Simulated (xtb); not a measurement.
# CrSeF4 (SMILES [F][Cr]([F])([F])([F])=[Se]) at GFN-FF

Aim: the energy change on altering one bond length of CrSeF4 at GFN-FF, from 2 runs. 

The results are computed with xtb 6.7.1.

3 further runs of the same task are left out: 3 set aside as unsound or not needed.

## 1. The system as given

CrSeF4: 6 atoms, total charge 0, spin state singlet. SMILES: `[F][Cr]([F])([F])([F])=[Se]`. The shape comes from GFN2-xTB, which is rough for such elements, and wasn't checked as a minimum.

Bond lengths: Cr1–Se2 2.186 Å, Cr1–F3 1.718 Å, Cr1–F4 1.718 Å, Cr1–F5 1.718 Å, Cr1–F6 1.718 Å. Angles: Se2–Cr1–F3 100.7°, Se2–Cr1–F4 100.7°, Se2–Cr1–F5 100.8°, Se2–Cr1–F6 100.7°, F3–Cr1–F4 88.1°, F3–Cr1–F5 158.5°, F3–Cr1–F6 88.0°, F4–Cr1–F5 88.0°, F4–Cr1–F6 158.6°, F5–Cr1–F6 88.0°.

## 2. Energy and forces at GFN-FF

Input file input.inp:

```
$chrg 0
$spin 0
$end
```

Input file struc.xyz:

```xyz
6

Cr    -0.00028     0.00041    -0.15106
Se     0.00438    -0.00701     2.03468
F      1.68738     0.01228    -0.47488
F     -0.01345     1.69003    -0.46305
F     -1.68896    -0.00907    -0.46889
F      0.01093    -1.68663    -0.47680
```

Command:

```
$ xtb --gfnff --input input.inp --grad -- struc.xyz | tee out.txt
```

What it wrote, cut to the lines that bear on the results:

```text
* xtb version 6.7.1
[...]
         ::                     SUMMARY                     ::
         :::::::::::::::::::::::::::::::::::::::::::::::::::::
         :: total energy              -0.479039951365 Eh    ::
         :: gradient norm              0.046589964389 Eh/a0 ::
         ::.................................................::
         :: bond energy               -0.457357643491 Eh    ::
         :: angle energy               0.085512091345 Eh    ::
         :: torsion energy             0.000000000000 Eh    ::
         :: repulsion energy           0.010204933475 Eh    ::
         :: electrostat energy        -0.114409370109 Eh    ::
         :: dispersion energy         -0.002989962584 Eh    ::
         :: HB energy                  0.000000000000 Eh    ::
         :: XB energy                  0.000000000000 Eh    ::
         :: bonded atm energy          0.000000000000 Eh    ::
         :: external energy            0.000000000000 Eh    ::
         :: add. restraining           0.000000000000 Eh    ::
         :: total charge              -0.000000000000 e     ::
[...]
molecular dipole:
                 x           y           z       tot (Debye)
 q only:        0.003      -0.005       1.445       3.672
           -------------------------------------------------
          | TOTAL ENERGY               -0.479039951365 Eh   |
          | GRADIENT NORM               0.046589964389 Eh/α |
           -------------------------------------------------
########################################################################
[WARNING] Runtime exception occurred
-1- gfnff_setup: Could not read topology file.
########################################################################
[...]
```

Standard error:

```text
normal termination of xtb
```

Run time: 0.017 s. Hardware: 1 thread of AMD EPYC 9R45 (Zen 5), shared host.

## 3. The distorted shape, same level

Input file xtb.inp:

```
$chrg 0
$spin 0
$end
```

Input file start.xyz:

```xyz
6
CrSeF4
Cr    -0.00196200     0.25349400    -0.10219400
Se     0.00269800     0.24607400     2.08354600
F      1.68569800     0.26536400    -0.42601400
F     -0.01513200     1.94311400    -0.41418400
F     -1.69064200     0.24401400    -0.42002400
F      0.01093000    -1.68663000    -0.47680000
```

Command:

```
$ xtb start.xyz --input xtb.inp --gfnff --grad -P 1 > xtb.out 2> xtb.err
```

What it wrote, cut to the lines that bear on the results:

```text
* xtb version 6.7.1
[...]
         ::                     SUMMARY                     ::
         :::::::::::::::::::::::::::::::::::::::::::::::::::::
         :: total energy              -0.479931407380 Eh    ::
         :: gradient norm              0.047817419706 Eh/a0 ::
         ::.................................................::
         :: bond energy               -0.448626643200 Eh    ::
         :: angle energy               0.074950773915 Eh    ::
         :: torsion energy             0.000000000000 Eh    ::
         :: repulsion energy           0.008086797464 Eh    ::
         :: electrostat energy        -0.111413128203 Eh    ::
         :: dispersion energy         -0.002929207355 Eh    ::
         :: HB energy                  0.000000000000 Eh    ::
         :: XB energy                  0.000000000000 Eh    ::
         :: bonded atm energy          0.000000000000 Eh    ::
         :: external energy            0.000000000000 Eh    ::
         :: add. restraining           0.000000000000 Eh    ::
         :: total charge               0.000000000000 e     ::
[...]
molecular dipole:
                 x           y           z       tot (Debye)
 q only:        0.003      -0.038       1.418       3.604
           -------------------------------------------------
          | TOTAL ENERGY               -0.479931407380 Eh   |
          | GRADIENT NORM               0.047817419706 Eh/α |
           -------------------------------------------------
########################################################################
[WARNING] Runtime exception occurred
-1- gfnff_setup: Could not read topology file.
########################################################################
[...]
```

Standard error:

```text
normal termination of xtb
```

Run time: 0.017 s. Hardware: 1 thread of AMD EPYC 9R45 (Zen 5), shared host.

## 4. Summary of results

At GFN-FF:

```
                                                          quantity         value
                       first shape: steric energy (arbitrary zero)   -0.47904 Eh
                  first shape: dipole moment (from atomic charges)        3.67 D
                                    first shape: dispersion energy  -7.85 kJ/mol
                             first shape: largest force on an atom    1.100 eV/Å
                   distorted shape: steric energy (arbitrary zero)   -0.47993 Eh
              distorted shape: dipole moment (from atomic charges)        3.60 D
                                distorted shape: dispersion energy  -7.69 kJ/mol
                         distorted shape: largest force on an atom    1.471 eV/Å
energy change with the Cr1–F6 bond stretched from 1.718 to 1.976 Å     -0.024 eV
```

With the Cr1–F6 bond stretched from 1.718 to 1.976 Å the energy falls by 0.02 eV (0.6 kcal/mol). The first shape isn't relaxed at this level, so the change isn't measured from a minimum. The largest force (first shape) is 1.10 eV/Å: the shape isn't a stationary point for this species at this level.
